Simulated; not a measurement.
# EuPd2As2: the cost of one run

Computed with an electronic-structure code (DFT PBE+U (U_eff = 6 eV on Eu 4f), scalar-relativistic, plane waves, PAW, unless a step's input says otherwise).

## (1) The structure to begin with

The structure is tetragonal, space group I4/mmm (No. 139). The conventional cell has a = 4.330 Å, b = 4.330 Å, c = 10.170 Å, α = 90.00°, β = 90.00°, γ = 90.00°. Eu (site symmetry 4/mmm) is surrounded by 8 As at 3.31 Å and 8 Pd at 3.34 Å. Around Pd (site symmetry -4m2) lie 4 As at 2.52 Å. As (site symmetry 4mm) is surrounded by 1 As at 2.50 Å and 4 Pd at 2.52 Å and 4 Eu at 3.31 Å.

Structure file:

```cif
data_structure
_symmetry_space_group_name_H-M 'P 1'
_symmetry_Int_Tables_number 1
_cell_length_a 5.9356
_cell_length_b 5.9356
_cell_length_c 5.9356
_cell_angle_alpha 137.218
_cell_angle_beta 137.218
_cell_angle_gamma 62.104
_cell_volume 95.33
loop_
_atom_site_label
_atom_site_type_symbol
_atom_site_fract_x
_atom_site_fract_y
_atom_site_fract_z
_atom_site_occupancy
Eu1 Eu 0.00000 0.00000 0.00000 1
Pd1 Pd 0.75000 0.25000 0.50000 1
Pd2 Pd 0.25000 0.75000 0.50000 1
As1 As 0.37720 0.37720 0.00000 1
As2 As 0.62280 0.62280 0.00000 1
```

Starting moments: Eu 7.00 μB.

## (2) First run, at the start cell

File input.yaml:

```yaml
crystal:
  lattice:
    - [-2.1649, 2.1649, 5.085]
    - [2.1649, -2.1649, 5.085]
    - [2.1649, 2.1649, -5.085]
  atoms:
    - { symbol: Eu, position: [0.0, 0.0, 0.0], spin: 7.0 }
    - { symbol: Pd, position: [0.75, 0.25, 0.5] }
    - { symbol: Pd, position: [0.25, 0.75, 0.5] }
    - { symbol: As, position: [0.3772, 0.3772, 0.0] }
    - { symbol: As, position: [0.6228, 0.6228, 0.0] }
basis:
  ecutwfc: 420
  ecutrho_ratio: 4
kpoints:
  mp_grid: { grid: [5, 5, 5] }
hamiltonian:
  xc: pbe
  hubbard: { sites: [{ species: Eu, l: f, u_eff: 6.0 }] }
scf:
  occupations: { method: gaussian, width: 0.05 }
output:
  forces: true
  stress: true
  eigenvalues: true
  populations: true
  hubbard: { sites: [{ species: Eu, l: f }] }
magnetization:
  spin_polarized: true
```

Command:

```
$ dft run input.yaml --threads 4 --pin off --max-ram 10240MiB --backend cpu --events-out ev --progress --plain --runs-dir out
```

Q: Estimate wall time and peak memory on 4 threads of Arm Neoverse V2, shared host.

About 9.4 s, with a peak of 0.56 GiB.
